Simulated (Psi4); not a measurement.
**SiH2Br2 (dibromosilane): HSE06/def2-SVP**

What is the vertical ionisation energy of SiH2Br2 (dibromosilane) at HSE06/def2-SVP? 

The calculation is run with Psi4 1.11.

## (1) The system as given

The species is SiH2Br2 (5 atoms), meant as a singlet with charge 0. SMILES: `Br[SiH2]Br`. The shape is that of a PBE0-D4/def2-TZVP optimisation.

Bond lengths: Br1–Si2 2.207 Å, Si2–Br3 2.207 Å, Si2–H4 1.476 Å, Si2–H5 1.476 Å. Angles: Br1–Si2–Br3 110.8°, Br1–Si2–H4 108.4°, Br1–Si2–H5 108.4°, Br3–Si2–H4 108.4°, Br3–Si2–H5 108.4°, H4–Si2–H5 112.5°.

## (2) Energy and gradient at HSE06/def2-SVP

calc.in

```
memory 1600 MB

molecule {
  Br    -1.672690    -1.239290     0.362310
  Si     0.158230    -0.046290     0.054680
  Br    -0.295570     1.814160    -1.042010
  H      1.103430    -0.843230    -0.751710
  H      0.706590     0.314640     1.376730
  symmetry c1
}

set {
  puream               true
  e_convergence        1e-09
  d_convergence        1e-08
  scf_type             pk
  dft_radial_points    99
  dft_spherical_points 590
}

e, wfn = gradient("hse06/def2-SVP", return_wfn=True)
oeprop(wfn, "LOWDIN_CHARGES", "WIBERG_LOWDIN_INDICES", "MAYER_INDICES")
```

On the command line:

```console
$ psi4 -i calc.in -o calc.out -n 1
```

calc.out, shortened:

```text
[...]
  Running in c1 symmetry.
[...]
  Nuclear repulsion =  448.279262821226382
[...]
  Multiplicity = 1
[...]
  Nalpha       = 43
  Nbeta        = 43
[...]
    Number of basis functions: 92
[...]
   @RKS iter   1: -5437.07091245250831   -2.40556e+00   2.04531e-02 ADIIS/DIIS
[...]
   @RKS iter  10: -5437.63487780698142    1.81899e-12   1.53295e-09 DIIS
[...]
    Orbital Energies [Eh]
    ---------------------
    Doubly Occupied:
       1A   -483.195307     2A   -483.195288     3A    -66.308149
       4A    -62.621019     5A    -62.621004     6A    -56.402051
       7A    -56.402038     8A    -56.399838     9A    -56.399820
      10A    -56.399709    11A    -56.399694    12A     -8.770619
      13A     -8.770606    14A     -6.579680    15A     -6.579668
      16A     -6.571203    17A     -6.571191    18A     -6.570773
      19A     -6.570761    20A     -5.389570    21A     -3.728570
      22A     -3.726670    23A     -3.724088    24A     -2.663286
      25A     -2.663274    26A     -2.660860    27A     -2.660848
      28A     -2.660512    29A     -2.660500    30A     -2.653692
      31A     -2.653687    32A     -2.653681    33A     -2.653675
      34A     -0.806910    35A     -0.783556    36A     -0.548180
[...]
  @RKS Final Energy: -5437.63487780698142
   => Energetics <=
    Nuclear Repulsion Energy =            448.2792628212263821
    One-Electron Energy =               -8460.7483251804078463
    Two-Electron Energy =                2729.7356642469158032
    DFT Exchange-Correlation Energy =    -154.9014796947145101
    Empirical Dispersion Energy =           0.0000000000000000
    VV10 Nonlocal Energy =                  0.0000000000000000
    Total Energy =                      -5437.6348778069805121
[...]
 Multipole Moments:
 ------------------------------------------------------------------------------------
     Multipole            Electronic (a.u.)      Nuclear  (a.u.)        Total (a.u.)
 ------------------------------------------------------------------------------------
 L = 1.  Multiply by 2.5417464519 to convert [e a0] to [Debye]
 Dipole X            :         -5.9911799            6.4150284            0.4238485
 Dipole Y            :          1.7497859           -1.8737448           -0.1239589
 Dipole Z            :         -2.0689009            2.2153550            0.1464541
 Magnitude           :                                                    0.4652549
[...]
  -Total Gradient:
     Atom            X                  Y                   Z
    ------   -----------------  -----------------  -----------------
       1        0.003115535641     0.002298323807    -0.000669246862
       2       -0.000031059360     0.000006496856    -0.000010196312
       3        0.000569998439    -0.003389695713     0.001950367822
       4       -0.002237766464     0.001708962527     0.001498284770
       5       -0.001440496560    -0.000617153741    -0.002777416890
[...]
```

Run time: 47 s. Hardware: 1 thread of Intel Xeon Platinum 8259CL at 2.50GHz (Skylake/Cascade Lake), shared host; peak memory 0.91 GiB.

## (3) The doublet cation at the same level

job.inp

```
memory 1.6 GB

molecule mol {
  1 2
  Br    -1.672690    -1.239290     0.362310
  Si     0.158230    -0.046290     0.054680
  Br    -0.295570     1.814160    -1.042010
  H      1.103430    -0.843230    -0.751710
  H      0.706590     0.314640     1.376730
  units angstrom
  symmetry c1
  no_reorient
  no_com
}

set {
  basis                def2-SVP
  reference            uks
  puream               true
  e_convergence        1e-09
  d_convergence        1e-08
  scf_type             pk
  dft_radial_points    99
  dft_spherical_points 590
  maxiter              100
}

e_tot = gradient('hse06')
```

On the command line:

```console
$ psi4 -n 1 job.inp job.out
```

job.out, shortened:

```text
[...]
  Running in c1 symmetry.
[...]
  Nuclear repulsion =  448.279262821226382
[...]
  Multiplicity = 2
[...]
  Nalpha       = 43
  Nbeta        = 42
[...]
    Number of basis functions: 92
[...]
   @UKS iter   1: -5436.77449773890839   -2.10915e+00   1.97066e-02 ADIIS/DIIS
[...]
   @UKS iter  13: -5437.24494870745002   -7.27596e-12   6.77606e-09 DIIS
[...]
   @S^2 Observed:                7.539237151E-01
[...]
  @UKS Final Energy: -5437.24494870745002
   => Energetics <=
    Nuclear Repulsion Energy =            448.2792628212263821
    One-Electron Energy =               -8440.2260898937274760
    Two-Electron Energy =                2709.3264701348539347
    DFT Exchange-Correlation Energy =    -154.6245917698023504
    Empirical Dispersion Energy =           0.0000000000000000
    VV10 Nonlocal Energy =                  0.0000000000000000
    Total Energy =                      -5437.2449487074491117
[...]
 Multipole Moments:
 ------------------------------------------------------------------------------------
     Multipole            Electronic (a.u.)      Nuclear  (a.u.)        Total (a.u.)
 ------------------------------------------------------------------------------------
 L = 1.  Multiply by 2.5417464519 to convert [e a0] to [Debye]
 Dipole X            :        122.0518825         -122.5749308           -0.5230484
 Dipole Y            :        -35.6457159           35.7985938            0.1528778
 Dipole Z            :         42.1472127          -42.3278999           -0.1806872
 Magnitude           :                                                    0.5741072
[...]
  -Total Gradient:
     Atom            X                  Y                   Z
    ------   -----------------  -----------------  -----------------
       1        0.000771959015     0.004755788594    -0.002443222745
       2        0.008626099424    -0.002506797985     0.002971754410
       3       -0.003188820433    -0.004070659341     0.001619885462
       4       -0.004518375731     0.005006701417     0.006445229153
       5       -0.001712854834    -0.003178651885    -0.008601217729
[...]
```

Run time: 65 s. Hardware: 1 thread of Intel Xeon Platinum 8259CL at 2.50GHz (Skylake/Cascade Lake), shared host; peak memory 0.91 GiB.

## (4) Summary of results

At HSE06/def2-SVP:

| quantity | value |
| --- | --- |
| singlet SiH2Br2: total energy | -5437.63488 Eh |
| singlet SiH2Br2: dipole moment | 1.18 D |
| singlet SiH2Br2: HOMO energy | -8.11 eV |
| singlet SiH2Br2: LUMO energy | -0.73 eV |
| singlet SiH2Br2: HOMO–LUMO gap | 7.39 eV |
| singlet SiH2Br2: largest force on an atom | 0.203 eV/Å |
| doublet cation: total energy | -5437.24495 Eh |
| doublet cation: HOMO energy (highest over α and β) | -13.78 eV |
| doublet cation: LUMO energy (lowest over α and β) | -13.10 eV |
| doublet cation: ⟨S²⟩ | 0.754 |
| doublet cation: largest force on an atom | 0.487 eV/Å |
| vertical ionisation energy (to the doublet cation) | 10.611 eV |

In words: The vertical ionisation energy comes to 10.61 eV (245 kcal/mol). −ε(HOMO) before ionisation, 8.11 eV, is 2.50 eV below this ionisation energy.
